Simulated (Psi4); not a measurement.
# InF (SMILES [F][In]): wB97M-V/def2-TZVPP (core potential)

Aim: the energy change on altering one bond length of InF at wB97M-V/def2-TZVPP (core potential), from 2 runs. 

Program for the calculation: Psi4 1.11.

1 further run of the same task is left out (set aside as unsound or not needed).

### 1 The structure to begin with

The species is InF (2 atoms), meant as a singlet with charge 0. As SMILES, `[F][In]`. Geometry: relaxed at PBE0-D4/def2-TZVP.

Bond lengths: F1–In2 1.994 Å.

### 2 The energy at wB97M-V/def2-TZVPP (core potential)

The input, input.in:

```
memory 2.2 GB

molecule system {
  0 1
  F
  In 1 1.99367
  symmetry c1
}

set {
  puream true
  e_convergence 1e-09
  d_convergence 1e-08
  scf_type pk
  dft_radial_points 99
  dft_spherical_points 590
}

energy_value = energy("wb97m-v/def2-TZVPP")
```

Command:

```bash
$ psi4 input.in input.out -n 1
```

input.out:

```text
Psi4 1.11 release

   => Loading Basis Set <=

    Name: DEF2-TZVPP
    Role: ORBITAL
    Keyword: BASIS

    !!!  WARNING: ECP capability is in beta. Please check occupations closely.  !!!

         ---------------------------------------------------------
                                   SCF
                              RKS Reference
                        1 Threads,   2098 MiB Core
         ---------------------------------------------------------

  ==> Geometry <==

    Molecular point group: c1
    Full point group: C_inf_v

    Geometry (in Angstrom), charge = 0, multiplicity = 1:

       Center              X                  Y                   Z               Mass
    ------------   -----------------  -----------------  -----------------  -----------------
         F            0.000000000000     0.000000000000    -1.710802927945    18.998403162730
         IN           0.000000000000     0.000000000000     0.282867072055   114.903878776000

  Running in c1 symmetry.

  Rotational constants: A = ************  B =      0.26015  C =      0.26015 [cm^-1]
  Rotational constants: A = ************  B =   7799.14224  C =   7799.14224 [MHz]
  Nuclear repulsion =   50.166021867525735

  Charge       = 0
  Multiplicity = 1
  Electrons    = 30
  Nalpha       = 15
  Nbeta        = 15

  ==> Algorithm <==

  SCF Algorithm Type is PK.
  DIIS enabled.
  MOM disabled.
  Fractional occupation disabled.
  Guess Type is SAD.
  Energy threshold   = 1.00e-09
  Density threshold  = 1.00e-08
  Integral threshold = 1.00e-12

  ==> Primary Basis <==

  Basis Set: DEF2-TZVPP
    Blend: DEF2-TZVPP
    Number of shells: 27
    Number of basis functions: 81
    Number of Cartesian functions: 95
    Spherical Harmonics?: true
    Max angular momentum: 3

  Core potential: DEF2-TZVPP
    Number of shells: 4
    Number of ECP primitives: 18
    Number of ECP core electrons: 28
    Max angular momentum: 3

  ==> DFT Potential <==

   => LibXC <=

    Version 7.1.2

   => Composite Functional: WB97M-V <=

    wB97M-V Hyb-GGA Exchange-Correlation Functional

    Deriv               =              1
    GGA                 =           TRUE
    Meta                =           TRUE

    Exchange Hybrid     =           TRUE
    MP2 Hybrid          =          FALSE

   => Exchange-Correlation Functionals <=

    1.0000   wB97M-V exchange-correlation functional

   => Exact (HF) Exchange <=

    0.8500            HF,LR [omega = 0.3000]
    0.1500               HF

   => LibXC Density Thresholds  <==

    XC_HYB_MGGA_XC_WB97M_V:  1.00E-13

   => VV10 Non-Local Parameters <=

    VV10 B              =     6.0000E+00
    VV10 C              =     1.0000E-02

   => Molecular Quadrature <=

    Radial Scheme          =       TREUTLER
    Pruning Scheme         =           NONE
    Nuclear Scheme         =       TREUTLER

    Blocking Scheme        =         OCTREE
    BS radius alpha        =              1
    Pruning alpha          =              1
    Radial Points          =             99
    Spherical Points       =            590
    Total Points           =         111878
    Total Blocks           =            929
    Max Points             =            256
    Max Functions          =             80
    Weights Tolerance      =       1.00E-15

  ==> Integral Setup <==

  Using in-core PK algorithm.
   Calculation information:
      Number of atoms:                   2
      Number of AO shells:              27
      Number of primitives:             49
      Number of atomic orbitals:        95
      Number of basis functions:        81

      Integral cutoff                 1.00e-12
      Number of threads:                 1

  Performing in-core PK
  Using 16548543 doubles for integral storage.
  We computed 67962 shell quartets total.
  Whereas there are 71631 unique shell quartets.

  Computing range-separated integrals for PK
  We computed 67962 wK shell quartets total.
  Whereas there are 71631 wK unique shell quartets.

  ==> DiskJK: Disk-Based J/K Matrices <==

    J tasked:                  Yes
    K tasked:                  Yes
    wK tasked:                 Yes
    Omega:               3.000E-01
    Memory [MiB]:             1022
    Schwarz Cutoff:          1E-12

  Cached 100.0% of DFT collocation blocks in 0.539 [GiB].

  Minimum eigenvalue in the overlap matrix is 2.8737479437E-03.
  Reciprocal condition number of the overlap matrix is 7.3238571360E-04.
    Using symmetric orthogonalization.

  ==> Pre-Iterations <==

  SCF Guess: Superposition of Atomic Densities via on-the-fly atomic UHF (no occupation information).

   -------------------------
    Irrep   Nso     Nmo
   -------------------------
     A         81      81
   -------------------------
    Total      81      81
   -------------------------

  ==> Iterations <==

                        Total Energy        Delta E     RMS |[F,P]|

   @RKS iter SAD:  -288.67732458527377   -2.88677e+02   0.00000e+00
   @RKS iter   1:  -289.84490049984350   -1.16758e+00   8.29678e-03 DIIS/ADIIS
   @RKS iter   2:  -289.75845966259385    8.64408e-02   1.13839e-02 DIIS/ADIIS
   @RKS iter   3:  -290.00553665579429   -2.47077e-01   1.50032e-03 DIIS/ADIIS
   @RKS iter   4:  -290.00988630978071   -4.34965e-03   2.74887e-04 DIIS/ADIIS
   @RKS iter   5:  -290.01009810279248   -2.11793e-04   7.26259e-05 DIIS
   @RKS iter   6:  -290.01012004562261   -2.19428e-05   1.33011e-05 DIIS
   @RKS iter   7:  -290.01012119858547   -1.15296e-06   6.07029e-06 DIIS
   @RKS iter   8:  -290.01012138153942   -1.82954e-07   9.47260e-07 DIIS
   @RKS iter   9:  -290.01012139358045   -1.20410e-08   3.14203e-07 DIIS
   @RKS iter  10:  -290.01012139498442   -1.40398e-09   5.04906e-08 DIIS
   @RKS iter  11:  -290.01012139501290   -2.84786e-11   7.24786e-09 DIIS
  Energy and wave function converged.

  ==> Post-Iterations <==

   Electrons on quadrature grid:
      Ntotal   =   30.0000013001 ; deviation = 1.300e-06

    Orbital Energies [Eh]
    ---------------------

    Doubly Occupied:

       1A    -24.798836     2A     -4.813781     3A     -3.209524
       4A     -3.209524     5A     -3.200131     6A     -1.198875
       7A     -0.874711     8A     -0.874711     9A     -0.867439
      10A     -0.867439    11A     -0.863211    12A     -0.501481
      13A     -0.442759    14A     -0.442759    15A     -0.354463

    Virtual:

      16A     -0.003888    17A     -0.003888    18A      0.041787
      19A      0.112621    20A      0.112621    21A      0.159940
      22A      0.222603    23A      0.226486    24A      0.226487
      25A      0.262718    26A      0.262718    27A      0.294019
      28A      0.592224    29A      0.592224    30A      0.605949
      31A      0.701543    32A      0.764128    33A      0.764128
      34A      0.778427    35A      0.778427    36A      0.785465
      37A      0.785465    38A      0.904195    39A      0.904195
      40A      0.988633    41A      1.053528    42A      1.053528
      43A      1.054931    44A      1.054931    45A      1.071626
      46A      1.259789    47A      2.138913    48A      2.138935
      49A      2.246109    50A      2.270515    51A      2.270515
      52A      2.271755    53A      2.271755    54A      2.320390
      55A      2.320397    56A      2.446497    57A      2.446497
      58A      2.619857    59A      2.951602    60A      3.433680
      61A      3.433680    62A      3.648482    63A      4.073163
      64A      7.083170    65A      7.083362    66A      7.088331
      67A      7.088331    68A      7.092425    69A      7.092425
      70A      7.105889    71A      8.490735    72A      8.490761
      73A      8.611092    74A      8.611092    75A      8.862749
      76A     37.850290    77A     38.978681    78A     38.978681
      79A     39.188139    80A     57.312272    81A    125.178836

    Final Occupation by Irrep:
              A
    DOCC [    15 ]
    NA   [    15 ]
    NB   [    15 ]

  @RKS Final Energy:  -290.01012139501290

   => Energetics <=

    Nuclear Repulsion Energy =             50.1660218675257354
    One-Electron Energy =                -575.6170212981299983
    Two-Electron Energy =                 254.6506562549254795
    DFT Exchange-Correlation Energy =     -19.3300692826086227
    Empirical Dispersion Energy =           0.0000000000000000
    VV10 Nonlocal Energy =                  0.1202910632745261
    Total Energy =                       -290.0101213950129022

Computation Completed

Properties will be evaluated at   0.000000,   0.000000,   0.000000 [a0]

Properties computed using the SCF density matrix

 Multipole Moments:

 ------------------------------------------------------------------------------------
     Multipole            Electronic (a.u.)      Nuclear  (a.u.)        Total (a.u.)
 ------------------------------------------------------------------------------------

 L = 1.  Multiply by 2.5417464519 to convert [e a0] to [Debye]
 Dipole X            :          0.0000001            0.0000000            0.0000001
 Dipole Y            :         -0.0000000            0.0000000           -0.0000000
 Dipole Z            :         19.1162286          -17.8711737            1.2450549
 Magnitude           :                                                    1.2450549

 ------------------------------------------------------------------------------------

	total time  =         35 seconds =       0.58 minutes

    Psi4 run time: 0:00:35.66
```

It took 39 s on 1 thread of Intel Xeon at 2.50GHz (Skylake/Cascade Lake), shared host; peak memory 0.9 GiB.

### 3 The distorted shape, same level

The input, fin.py:

```python
import psi4

psi4.set_memory('2200 MB')
psi4.set_num_threads(1)
psi4.core.set_output_file('run.log', False)

m = psi4.geometry("""
0 1
F
In 1 2.5918
symmetry c1
no_reorient
no_com
""")

psi4.set_options({
    'basis': 'def2-TZVPP',
    'puream': True,
    'e_convergence': 1e-09,
    'd_convergence': 1e-08,
    'scf_type': 'pk',
    'dft_radial_points': 99,
    'dft_spherical_points': 590,
})

E = psi4.energy('wb97m-v')
print(f'total energy {E:.8f} hartree = {E * 27.211386:.5f} eV')
```

Command:

```bash
$ python fin.py
```

run.log:

```text
=> Loading Basis Set <=

    Name: DEF2-TZVPP
    Role: ORBITAL
    Keyword: BASIS

    !!!  WARNING: ECP capability is in beta. Please check occupations closely.  !!!

         ---------------------------------------------------------
                                   SCF
                              RKS Reference
                        1 Threads,   2098 MiB Core
         ---------------------------------------------------------

  ==> Geometry <==

    Molecular point group: c1
    Full point group: C_inf_v

    Geometry (in Angstrom), charge = 0, multiplicity = 1:

       Center              X                  Y                   Z               Mass
    ------------   -----------------  -----------------  -----------------  -----------------
         F            0.000000000000     0.000000000000    -2.224068691734    18.998403162730
         IN           0.000000000000     0.000000000000     0.367731308266   114.903878776000

  Running in c1 symmetry.

  Rotational constants: A = ************  B =      0.15393  C =      0.15393 [cm^-1]
  Rotational constants: A = ************  B =   4614.77379  C =   4614.77379 [MHz]
  Nuclear repulsion =   38.588815810104940

  Charge       = 0
  Multiplicity = 1
  Electrons    = 30
  Nalpha       = 15
  Nbeta        = 15

  ==> Algorithm <==

  SCF Algorithm Type is PK.
  DIIS enabled.
  MOM disabled.
  Fractional occupation disabled.
  Guess Type is SAD.
  Energy threshold   = 1.00e-09
  Density threshold  = 1.00e-08
  Integral threshold = 1.00e-12

  ==> Primary Basis <==

  Basis Set: DEF2-TZVPP
    Blend: DEF2-TZVPP
    Number of shells: 27
    Number of basis functions: 81
    Number of Cartesian functions: 95
    Spherical Harmonics?: true
    Max angular momentum: 3

  Core potential: DEF2-TZVPP
    Number of shells: 4
    Number of ECP primitives: 18
    Number of ECP core electrons: 28
    Max angular momentum: 3

  ==> DFT Potential <==

   => LibXC <=

    Version 7.1.2

   => Composite Functional: WB97M-V <=

    wB97M-V Hyb-GGA Exchange-Correlation Functional

    Deriv               =              1
    GGA                 =           TRUE
    Meta                =           TRUE

    Exchange Hybrid     =           TRUE
    MP2 Hybrid          =          FALSE

   => Exchange-Correlation Functionals <=

    1.0000   wB97M-V exchange-correlation functional

   => Exact (HF) Exchange <=

    0.8500            HF,LR [omega = 0.3000]
    0.1500               HF

   => LibXC Density Thresholds  <==

    XC_HYB_MGGA_XC_WB97M_V:  1.00E-13

   => VV10 Non-Local Parameters <=

    VV10 B              =     6.0000E+00
    VV10 C              =     1.0000E-02

   => Molecular Quadrature <=

    Radial Scheme          =       TREUTLER
    Pruning Scheme         =           NONE
    Nuclear Scheme         =       TREUTLER

    Blocking Scheme        =         OCTREE
    BS radius alpha        =              1
    Pruning alpha          =              1
    Radial Points          =             99
    Spherical Points       =            590
    Total Points           =         112049
    Total Blocks           =            938
    Max Points             =            256
    Max Functions          =             79
    Weights Tolerance      =       1.00E-15

  ==> Integral Setup <==

  Using in-core PK algorithm.
   Calculation information:
      Number of atoms:                   2
      Number of AO shells:              27
      Number of primitives:             49
      Number of atomic orbitals:        95
      Number of basis functions:        81

      Integral cutoff                 1.00e-12
      Number of threads:                 1

  Performing in-core PK
  Using 16548543 doubles for integral storage.
  We computed 63833 shell quartets total.
  Whereas there are 71631 unique shell quartets.

  Computing range-separated integrals for PK
  We computed 63833 wK shell quartets total.
  Whereas there are 71631 wK unique shell quartets.

  ==> DiskJK: Disk-Based J/K Matrices <==

    J tasked:                  Yes
    K tasked:                  Yes
    wK tasked:                 Yes
    Omega:               3.000E-01
    Memory [MiB]:             1048
    Schwarz Cutoff:          1E-12

  Cached 100.0% of DFT collocation blocks in 0.512 [GiB].

  Minimum eigenvalue in the overlap matrix is 2.9323103439E-03.
  Reciprocal condition number of the overlap matrix is 8.4475054970E-04.
    Using symmetric orthogonalization.

  ==> Pre-Iterations <==

  SCF Guess: Superposition of Atomic Densities via on-the-fly atomic UHF (no occupation information).

   -------------------------
    Irrep   Nso     Nmo
   -------------------------
     A         81      81
   -------------------------
    Total      81      81
   -------------------------

  ==> Iterations <==

                        Total Energy        Delta E     RMS |[F,P]|

   @RKS iter SAD:  -288.50963100712460   -2.88510e+02   0.00000e+00
   @RKS iter   1:  -289.76833438942054   -1.25870e+00   8.76934e-03 ADIIS/DIIS
   @RKS iter   2:  -288.60679349759812    1.16154e+00   2.37338e-02 ADIIS/DIIS
   @RKS iter   3:  -289.94941042049521   -1.34262e+00   2.46923e-03 ADIIS/DIIS
   @RKS iter   4:  -289.95995759658081   -1.05472e-02   9.48312e-04 ADIIS/DIIS
   @RKS iter   5:  -289.96153826468515   -1.58067e-03   3.15095e-04 ADIIS/DIIS
   @RKS iter   6:  -289.96182962846376   -2.91364e-04   4.09793e-05 DIIS
   @RKS iter   7:  -289.96184814421713   -1.85158e-05   1.96864e-05 DIIS
   @RKS iter   8:  -289.96185148036909   -3.33615e-06   5.03032e-06 DIIS
   @RKS iter   9:  -289.96185192697772   -4.46609e-07   1.53383e-06 DIIS
   @RKS iter  10:  -289.96185198947848   -6.25008e-08   4.28992e-07 DIIS
   @RKS iter  11:  -289.96185199214443   -2.66596e-09   6.51613e-08 DIIS
   @RKS iter  12:  -289.96185199219735   -5.29212e-11   6.95953e-09 DIIS
  Energy and wave function converged.

  ==> Post-Iterations <==

   Electrons on quadrature grid:
      Ntotal   =   29.9999977464 ; deviation = -2.254e-06

    Orbital Energies [Eh]
    ---------------------

    Doubly Occupied:

       1A    -24.721500     2A     -4.857473     3A     -3.251748
       4A     -3.251748     5A     -3.245646     6A     -1.097025
       7A     -0.915254     8A     -0.915254     9A     -0.909253
      10A     -0.909253    11A     -0.906846    12A     -0.458302
      13A     -0.355886    14A     -0.355886    15A     -0.350164

    Virtual:

      16A     -0.029062    17A     -0.029062    18A      0.010273
      19A      0.098399    20A      0.098399    21A      0.124147
      22A      0.192264    23A      0.208623    24A      0.208623
      25A      0.235999    26A      0.235999    27A      0.277697
      28A      0.569167    29A      0.569167    30A      0.582989
      31A      0.716635    32A      0.716635    33A      0.739048
      34A      0.749285    35A      0.749285    36A      0.761082
      37A      0.761083    38A      0.839083    39A      0.879576
      40A      0.879576    41A      1.021186    42A      1.021187
      43A      1.033864    44A      1.043619    45A      1.043619
      46A      1.203923    47A      2.164123    48A      2.164123
      49A      2.208565    50A      2.212943    51A      2.212961
      52A      2.235001    53A      2.235001    54A      2.262707
      55A      2.262720    56A      2.377068    57A      2.377068
      58A      2.437929    59A      2.708230    60A      3.477104
      61A      3.477104    62A      3.519495    63A      4.051893
      64A      7.168331    65A      7.168331    66A      7.168802
      67A      7.168928    68A      7.172303    69A      7.175063
      70A      7.175063    71A      8.557521    72A      8.557595
      73A      8.580522    74A      8.580522    75A      8.646242
      76A     37.700428    77A     38.931950    78A     38.931950
      79A     38.948748    80A     57.224911    81A    125.088943

    Final Occupation by Irrep:
              A
    DOCC [    15 ]
    NA   [    15 ]
    NB   [    15 ]

  @RKS Final Energy:  -289.96185199219735

   => Energetics <=

    Nuclear Repulsion Energy =             38.5888158101049399
    One-Electron Energy =                -552.4339584696278962
    Two-Electron Energy =                 243.0411756428625836
    DFT Exchange-Correlation Energy =     -19.2795633546578671
    Empirical Dispersion Energy =           0.0000000000000000
    VV10 Nonlocal Energy =                  0.1216783791209192
    Total Energy =                       -289.9618519921972961

Computation Completed

Properties will be evaluated at   0.000000,   0.000000,   0.000000 [a0]

Properties computed using the SCF density matrix

 Multipole Moments:

 ------------------------------------------------------------------------------------
     Multipole            Electronic (a.u.)      Nuclear  (a.u.)        Total (a.u.)
 ------------------------------------------------------------------------------------

 L = 1.  Multiply by 2.5417464519 to convert [e a0] to [Debye]
 Dipole X            :          0.0000000            0.0000000            0.0000000
 Dipole Y            :         -0.0000000            0.0000000           -0.0000000
 Dipole Z            :         26.0263970          -23.2327857            2.7936112
 Magnitude           :                                                    2.7936112

 ------------------------------------------------------------------------------------

	total time  =         36 seconds =       0.60 minutes
```

Standard output:

```text
total energy -289.96185199 hartree = -7890.26388 eV
```

Wall time 38 s (1 thread of Intel Xeon at 2.50GHz (Skylake/Cascade Lake), shared host); peak memory 0.87 GiB.

### 4 Outcome

Level: wB97M-V/def2-TZVPP (core potential).

| quantity | value |
| --- | --- |
| first shape: total energy | -290.01012 Eh |
| first shape: dipole moment | 3.16 D |
| first shape: HOMO energy | -9.65 eV |
| first shape: LUMO energy | -0.11 eV |
| first shape: HOMO–LUMO gap | 9.54 eV |
| distorted shape: total energy | -289.96185 Eh |
| distorted shape: dipole moment | 7.10 D |
| distorted shape: HOMO energy | -9.53 eV |
| distorted shape: LUMO energy | -0.79 eV |
| distorted shape: HOMO–LUMO gap | 8.74 eV |
| energy change with the F1–In2 bond stretched from 1.994 to 2.592 Å | 1.313 eV |

In words: With the F1–In2 bond stretched from 1.994 to 2.592 Å the energy rises by 1.31 eV (127 kJ/mol). The first shape isn't relaxed at this level, so the change isn't measured from a minimum.
